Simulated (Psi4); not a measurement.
# U-wB97X-D3/def2-TZVPPD (density fitting, electric field (0, 0, 0.01) a.u.) run of [Se2]2− ([Se2]2-)

What is the electrostatic solvation energy at fixed shape (IEF-PCM, cyclohexane) of [Se2]2− ([Se2]2-) at U-wB97X-D3/def2-TZVPPD (density fitting, electric field (0, 0, 0.01) a.u.)? The job is set up through a Python script.

Program for the calculation: Psi4 1.11.

### Step 1. The molecule

[Se2]2− has 2 atoms, charge -2, and is taken as a singlet. Geometry: a GFN2-xTB relaxation, a rough one for these elements and not checked as a minimum.

Bond lengths: Se1–Se2 2.382 Å.

### Step 2. The energy in a field at U-wB97X-D3/def2-TZVPPD (density fitting, electric field (0, 0, 0.01) a.u.)

Input file se2.xyz:

```xyz
2
Se2
Se    -0.754590     0.920060    -0.052980
Se     0.754590    -0.920060     0.052980
```

Input file job.py:

```python
import psi4

psi4.set_memory(1600000000)
psi4.set_num_threads(1)
psi4.core.set_output_file('se2.out', False)

with open('se2.xyz') as f:
    atoms = ''.join(f.readlines()[2:])
m = psi4.geometry('-2 1\n' + atoms + 'symmetry c1\nno_reorient\nno_com')

options = {'reference': 'uks', 'scf_type': 'df', 'perturb_h': True, 'perturb_with': 'dipole', 'perturb_dipole': [0.0, 0.0, 0.01]}
psi4.set_options(options)

E, wfn = psi4.energy("wb97x-d3/def2-TZVPPD", molecule=m, return_wfn=True)
print(f'total energy {E:.8f} hartree = {E * 27.211386:.5f} eV')
for k, v in sorted(psi4.core.scalar_variables().items()):
    print(f'{k:45s} {v:18.10f}')
```

On the command line:

```console
$ python job.py
```

se2.out, shortened:

```text
[...]
  Running in c1 symmetry.
[...]
  Nuclear repulsion =  256.791185682603441
[...]
  Multiplicity = 1
[...]
  Nalpha       = 35
  Nbeta        = 35
[...]
    Number of basis functions: 114
[...]
   @DF-UKS iter   2: -4799.27451974050746    2.29754e+00   3.10185e-02 ADIIS/DIIS
[...]
   @DF-UKS iter  12: -4803.20004691565464   -1.24486e-07   2.71752e-07 DIIS
[...]
   @S^2 Observed:               -7.105427358E-15
[...]
  @DF-UKS Final Energy: -4803.20004691565464
   => Energetics <=
    Nuclear Repulsion Energy =            256.7911856826034409
    One-Electron Energy =               -7226.1490125815435022
    Two-Electron Energy =                2299.7349079463547241
    DFT Exchange-Correlation Energy =    -133.5771207124249145
    Empirical Dispersion Energy =          -0.0000072506437695
    VV10 Nonlocal Energy =                  0.0000000000000000
    Total Energy =                      -4803.2000469156546387
[...]
 Multipole Moments:
 ------------------------------------------------------------------------------------
     Multipole            Electronic (a.u.)      Nuclear  (a.u.)        Total (a.u.)
 ------------------------------------------------------------------------------------
 L = 1.  Multiply by 2.5417464519 to convert [e a0] to [Debye]
 Dipole X            :         -0.0371950            0.0000000           -0.0371950
 Dipole Y            :          0.0453483            0.0000000            0.0453483
 Dipole Z            :         -2.4494526            0.0000000           -2.4494526
 Magnitude           :                                                    2.4501547
[...]
```

The script printed:

```text
total energy -4803.20004692 hartree = -130701.73051 eV
CURRENT ENERGY                                  -4803.2000469157
CURRENT REFERENCE ENERGY                        -4803.2000469157
DD SOLVATION ENERGY                                 0.0000000000
DFT FUNCTIONAL TOTAL ENERGY                     -4803.2000396650
DFT TOTAL ENERGY                                -4803.2000469157
DFT VV10 ENERGY                                     0.0000000000
DFT XC ENERGY                                    -133.5771207124
DISPERSION CORRECTION ENERGY                       -0.0000072506
GRID ELECTRONS ALPHA                               35.0000017870
GRID ELECTRONS BETA                                35.0000017870
GRID ELECTRONS TOTAL                               70.0000035741
NUCLEAR REPULSION ENERGY                          256.7911856826
ONE-ELECTRON ENERGY                             -7226.1490125815
PCM POLARIZATION ENERGY                             0.0000000000
PE ENERGY                                           0.0000000000
SCF ITERATION ENERGY                            -4803.2000469157
SCF ITERATIONS                                     12.0000000000
SCF TOTAL ENERGY                                -4803.2000469157
TWO-ELECTRON ENERGY                              2299.7349079464
WB97X-D3 DISPERSION CORRECTION ENERGY              -0.0000072506
XC GRID RADIAL POINTS                              75.0000000000
XC GRID SPHERICAL POINTS                          302.0000000000
XC GRID TOTAL POINTS                            44344.0000000000
```

It took 12 s on 1 thread of Intel Xeon Platinum 8488C (Sapphire Rapids), shared host; peak memory 0.52 GiB.

### Step 3. The energy in a field at U-wB97X-D3/def2-TZVPPD (density fitting, IEF-PCM cyclohexane, electric field (0, 0, 0.01) a.u.)

Input file se2.sdf:

```

     RDKit          3D

  2  1  0  0  0  0  0  0  0  0999 V2000
   -0.7546    0.9201   -0.0530 Se  0  0  0  0  0  1  0  0  0  0  0  0
    0.7546   -0.9201    0.0530 Se  0  0  0  0  0  1  0  0  0  0  0  0
  2  1  1  0
M  CHG  2   1  -1   2  -1
M  END
$$$$
```

Input file job.py:

```python
import psi4
from rdkit import Chem

psi4.set_memory('1600 MB')
psi4.set_num_threads(1)
psi4.set_output_file('output.dat', False)

rd = Chem.SDMolSupplier('se2.sdf', removeHs=False, sanitize=False)[0]
xyz = rd.GetConformer().GetPositions()
atoms = '\n'.join(f'{a.GetSymbol()} {x:.4f} {y:.4f} {z:.4f}' for a, (x, y, z) in zip(rd.GetAtoms(), xyz))
mol = psi4.geometry('-2 1\n' + atoms + '\nsymmetry c1\nno_reorient\nno_com')

psi4.set_options({
    'reference': 'uks',
    'scf_type': 'df',
    'perturb_h': True,
    'perturb_with': 'dipole',
    'perturb_dipole': [0.0, 0.0, 0.01],
    'pcm': True,
})
psi4.pcm_helper("""
  Units = Angstrom
  Medium {
    SolverType = IEFPCM
    Solvent = Cyclohexane
  }
  Cavity {
    Type = GePol
    RadiiSet = UFF
    Scaling = False
    Area = 0.4
    Mode = Implicit
  }
""")

result = psi4.energy('wb97x-d3/def2-TZVPPD', molecule=mol)
print('E =', round(result, 9))
```

On the command line:

```console
$ python job.py
```

output.dat, shortened:

```text
[...]
  Running in c1 symmetry.
[...]
  Nuclear repulsion =  256.782966984931932
[...]
  Multiplicity = 1
[...]
  Nalpha       = 35
  Nbeta        = 35
[...]
   @DF-UKS iter   2: -4801.30047311790440    4.77487e-01   2.82599e-02 ADIIS/DIIS
[...]
   @DF-UKS iter  10: -4803.36343692417540   -4.50250e-07   9.97050e-07 DIIS
[...]
   @S^2 Observed:               -1.065814104E-13
[...]
  @DF-UKS Final Energy: -4803.36343692417540
   => Energetics <=
    Nuclear Repulsion Energy =            256.7829669849319316
    One-Electron Energy =               -7230.5682813881103357
    Two-Electron Energy =                2304.2389509262079628
    DFT Exchange-Correlation Energy =    -133.6418393896184114
    Empirical Dispersion Energy =          -0.0000072525004653
    VV10 Nonlocal Energy =                  0.0000000000000000
    PCM Polarization Energy =              -0.1752268050850949
    Total Energy =                      -4803.3634369241754030
[...]
 Multipole Moments:
 ------------------------------------------------------------------------------------
     Multipole            Electronic (a.u.)      Nuclear  (a.u.)        Total (a.u.)
 ------------------------------------------------------------------------------------
 L = 1.  Multiply by 2.5417464519 to convert [e a0] to [Debye]
 Dipole X            :         -0.0157617            0.0000000           -0.0157617
 Dipole Y            :          0.0192183            0.0000000            0.0192183
 Dipole Z            :         -1.3528271            0.0000000           -1.3528271
 Magnitude           :                                                    1.3530554
[...]
```

Standard output:

```text
E = -4803.363436924
```

It took 11 s on 1 thread of Intel Xeon Platinum 8488C (Sapphire Rapids), shared host; peak memory 0.56 GiB.

### Step 4. Summary of results

Level: U-wB97X-D3/def2-TZVPPD (density fitting, electric field (0, 0, 0.01) a.u.).

```
                                        quantity           value
                         gas phase: total energy  -4803.20005 Eh
                        gas phase: HOMO–LUMO gap         3.61 eV
                    gas phase: dispersion energy    -0.02 kJ/mol
              IEF-PCM, cyclohexane: total energy  -4803.36344 Eh
             IEF-PCM, cyclohexane: HOMO–LUMO gap         5.31 eV
         IEF-PCM, cyclohexane: dispersion energy    -0.02 kJ/mol
IEF-PCM, cyclohexane: solvent term in the energy   -460.1 kJ/mol
energy change from gas to solvent at fixed shape       -4.446 eV
```

What this shows: The solvent model (IEF-PCM, cyclohexane) lowers the energy by 4.45 eV (−429 kJ/mol) at the same shape. It holds the electrostatic part alone, without cavity or dispersion terms. The HOMO of this anion lies above zero, so its frontier levels hang on the basis. The HOMO (gas phase) lies at positive energy, 2.19 eV: either the electron is unbound or self-interaction and a compact basis push the level up; values depend on the basis.
